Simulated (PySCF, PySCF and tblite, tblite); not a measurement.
# C3H8NOPSi: a path driven as pyramidal inversion, and NMR exchange, part 2 of 2

PySCF and tblite. Atoms count from 0. Earlier steps stand in the parts before.

### 8 Shieldings, end: PBE0/pcSseg-1

Job settings and geometry (Å):

```
{"job": {"kind": "nmr", "xc": "PBE0", "basis": "pcSseg-1", "pop": false}, "charge": 0, "multiplicity": 1}
C     -2.242397    -0.053432    -0.539932
C     -1.151841     0.223711     0.496486
C     -1.160686     1.631771     0.855010
N     -1.155623     2.741503     1.126048
O      0.092315    -0.150521    -0.027969
Si     1.536488    -0.127633     0.710544
P      2.788722    -0.896352    -0.961152
H     -3.215589     0.232303    -0.148794
H     -2.244885    -1.112755    -0.783164
H     -2.036891     0.513564    -1.444806
H     -1.347428    -0.348185     1.418350
H      1.485439    -0.951729     1.927939
H      1.933921     1.222336     1.113896
H      2.732299    -2.225967    -0.580485
H      3.975261    -0.690331    -0.282636
```

The log of the run:

```text
coarse grid: 13616 points
cycle   1  E = -879.2003870638  dE =  8.297e-01  |g| = 7.573e-01  |ddm| = 3.480e+00
cycle   2  E = -878.9654205232  dE =  2.350e-01  |g| = 1.332e+00  |ddm| = 1.618e+00
cycle   3  E = -879.3051148099  dE = -3.397e-01  |g| = 1.874e-01  |ddm| = 1.100e+00
cycle   4  E = -879.3110273088  dE = -5.912e-03  |g| = 8.968e-02  |ddm| = 1.657e-01
cycle   5  E = -879.3125818848  dE = -1.555e-03  |g| = 2.285e-02  |ddm| = 7.860e-02
cycle   6  E = -879.3126951573  dE = -1.133e-04  |g| = 3.279e-03  |ddm| = 2.130e-02
cycle   7  E = -879.3126975404  dE = -2.383e-06  |g| = 8.236e-04  |ddm| = 3.642e-03
final grid: 122656 points
cycle   8  E = -879.3634844704  dE = -2.186e-05  |g| = 9.724e-03  |ddm| = 2.589e-02
cycle   9  E = -879.3634667008  dE =  1.777e-05  |g| = 1.397e-02  |ddm| = 1.596e-02
cycle  10  E = -879.3635021622  dE = -3.546e-05  |g| = 1.365e-03  |ddm| = 1.011e-02
cycle  11  E = -879.3635025623  dE = -4.001e-07  |g| = 2.119e-04  |ddm| = 1.297e-03
cycle  12  E = -879.3635025649  dE = -2.593e-09  |g| = 1.902e-04  |ddm| = 2.681e-04
cycle  13  E = -879.3635025722  dE = -7.341e-09  |g| = 3.426e-05  |ddm| = 1.317e-04
cycle  14  E = -879.3635025725  dE = -2.503e-10  |g| = 6.043e-06  |ddm| = 3.027e-05
converged SCF energy = -879.3635025725

GIAO shielding tensors (ppm)
atom      isotropic    diamagn.    paramagn.     s11        s22        s33       span
  0 C      161.036     245.519     -84.483    139.384    158.334    185.391     46.007
  1 C      126.023     239.251    -113.228     98.695    114.698    164.676     65.980
  2 C       64.085     262.872    -198.787    -53.756    -49.389    295.401    349.156
  3 N      -41.416     340.025    -381.441   -202.835   -189.601    268.189    471.024
  4 O      291.512     400.538    -109.026    269.746    293.696    311.094     41.348
  5 Si     361.045     881.823    -520.778    287.873    353.369    441.894    154.021
  6 P      617.902     967.722    -349.819    564.473    623.615    665.618    101.145
  7 H       30.343      26.976       3.367     26.239     27.863     36.927     10.688
  8 H       30.017      28.920       1.097     25.965     28.231     35.857      9.891
  9 H       29.775      28.869       0.906     26.685     28.319     34.323      7.638
 10 H       27.308      28.565      -1.257     24.246     26.338     31.339      7.093
 11 H       26.202      30.312      -4.110     22.292     25.262     31.052      8.760
 12 H       26.260      30.733      -4.473     22.324     25.907     30.550      8.225
 13 H       30.318      30.304       0.014     25.087     27.443     38.425     13.338
 14 H       30.923      29.136       1.787     25.835     27.159     39.775     13.941
```

Wall time 34 s (1 thread of Arm Neoverse N1, shared host); peak memory 0.81 GiB.

In short: HOMO -7.75 eV, LUMO -0.29 eV; dipole 3.48 D.

### 9 Barriers, rates and exchange

Job settings and geometry (Å):

```
{"job": {"smiles": "CC(C#N)O[SiH2]P", "charge": 0, "mult": 1, "motion": "inversion", "what": "phosphorus", "atoms": [6], "drives": [{"terms": [["t", [14, 5, 13, 6], 0.3333333333333333], ["t", [5, 13, 14, 6], 0.3333333333333333], ["t", [13, 14, 5, 6], 0.3333333333333333]], "neg": true, "n": 8}], "study": "path", "level": {"kind": "nmr", "xc": "PBE0", "basis": "pcSseg-1"}, "fields": [200, 270, 300], "first": 0, "seed": 597, "kind": "path"}, "charge": 0, "multiplicity": 1}
C     -2.284898    -0.203797    -0.370402
C     -1.139751     0.268215     0.527101
C     -1.098050     1.720697     0.551639
N     -1.048839     2.862035     0.554402
O      0.070321    -0.250099     0.047210
Si     1.512556    -0.259092     0.789642
P      2.660930    -1.439632    -0.706092
H     -3.232426     0.188642    -0.010219
H     -2.316140    -1.290150    -0.367784
H     -2.116076     0.139539    -1.388296
H     -1.301031    -0.072674     1.562450
H      1.421939    -0.970608     2.071332
H      1.977636     1.102039     1.075533
H      3.070926    -0.351807    -1.456733
H      3.818491    -1.435319     0.049484
```

The log of the run:

```text
stationary points (kcal/mol above the start)
  n  kind          group   xTB      DFT    lowest mode
  0  minimum      C1       0.00     0.00      29.3
  1  saddle       C1      25.84    26.05    -783.9
  2  minimum      C1       0.17     0.10      26.4

GFN2-xTB energies: T/K, barrier G, reaction G (kcal/mol), k forward, k back (1/s)
 150.00    24.94     0.13   1.42e-24   2.17e-24
 200.00    24.92     0.12   2.43e-15    3.3e-15
 250.00    24.90     0.12   8.98e-10   1.14e-09
 298.15    24.87     0.12   3.69e-06   4.49e-06
 350.00    24.83     0.12    0.00228    0.00269
 400.00    24.80     0.11      0.235      0.272
 500.00    24.74     0.11        160        179

PBE0/pcSseg-1 + D3(BJ) energies: T/K, barrier G, reaction G (kcal/mol), k forward, k back (1/s)
 150.00    25.15     0.05   7.16e-25   8.47e-25
 200.00    25.13     0.05   1.45e-15   1.63e-15
 250.00    25.10     0.04   5.95e-10   6.48e-10
 298.15    25.07     0.04   2.61e-06   2.79e-06
 350.00    25.04     0.04     0.0017     0.0018
 400.00    25.00     0.04      0.182      0.191
 500.00    24.95     0.04        130        135
```

Barriers by level (kcal/mol; entropies in cal/(mol K)). Zero-point and thermal terms come from xTB in every row. ΔG‡ leaves symmetry out; the rate counts one path; effective ΔG‡, where given, is the barrier that would give that rate by Eyring's equation alone:

```
                 level    ΔE‡  with zero-point    ΔH‡  ΔS‡  ΔG‡ (298 K)  ΔE of reaction  k at 298 K (1/s)  effective ΔG‡
              GFN2-xTB  25.84            24.94  24.97  0.4        24.87            0.17           3.7e-06          24.87
PBE0/pcSseg-1 + D3(BJ)  26.05            25.15  25.18  0.4        25.07            0.09           2.6e-06          25.07
```

Sites that the driver pairs across this motion, and where their lines would merge (no couplings; faster rotations, inversion at nitrogen or exchange between molecules can average them sooner):

```
  nucleus        sites: shielding (ppm)  proton frequency (MHz)  spread (Hz)  coalescence (K)  lines at 298 K
 $^{31}$P    P6: 619.1; P6 (end): 617.9                     300          143              516               –
  $^{1}$H  H11: 26.58; H11 (end): 26.20                     300          112              511               –
  $^{1}$H  H12: 25.89; H12 (end): 26.26                     300          111              511               –
$^{29}$Si  Si5: 360.2; Si5 (end): 361.0                     300           49              495               –
 $^{15}$N    N3: -39.9; N3 (end): -41.4                     300           46              494               –
 $^{13}$C      C2: 63.7; C2 (end): 64.1                     300           32              487               –
 $^{13}$C    C1: 125.7; C1 (end): 126.0                     300           28              484               –
 $^{17}$O    O4: 292.1; O4 (end): 291.5                     300           26              483               –
```

Rows that set an atom against itself at the end compare its shielding in the two forms.

Lines of quadrupolar nuclei are broad, so their coalescence could hardly be seen.

### 10 What came out

The summary covers parts 1 to 2.

| quantity | value |
| --- | --- |
| barrier (PBE0/pcSseg-1 + D3(BJ)) | ΔE‡ 26.1, ΔG‡(298 K) 25.1 kcal/mol |
| barrier (GFN2-xTB) | ΔE‡ 25.8 kcal/mol |
| rate at 298 K | 2.6e-06 s⁻¹ |
| end of the path | 0.1 kcal/mol from the start |

DFT puts the top 26.1 kcal/mol above the start (xTB: 25.8); the rate from the DFT barrier is 2.6e-06 s⁻¹ at 298 K. An error of 1.4 kcal/mol changes that rate tenfold. 
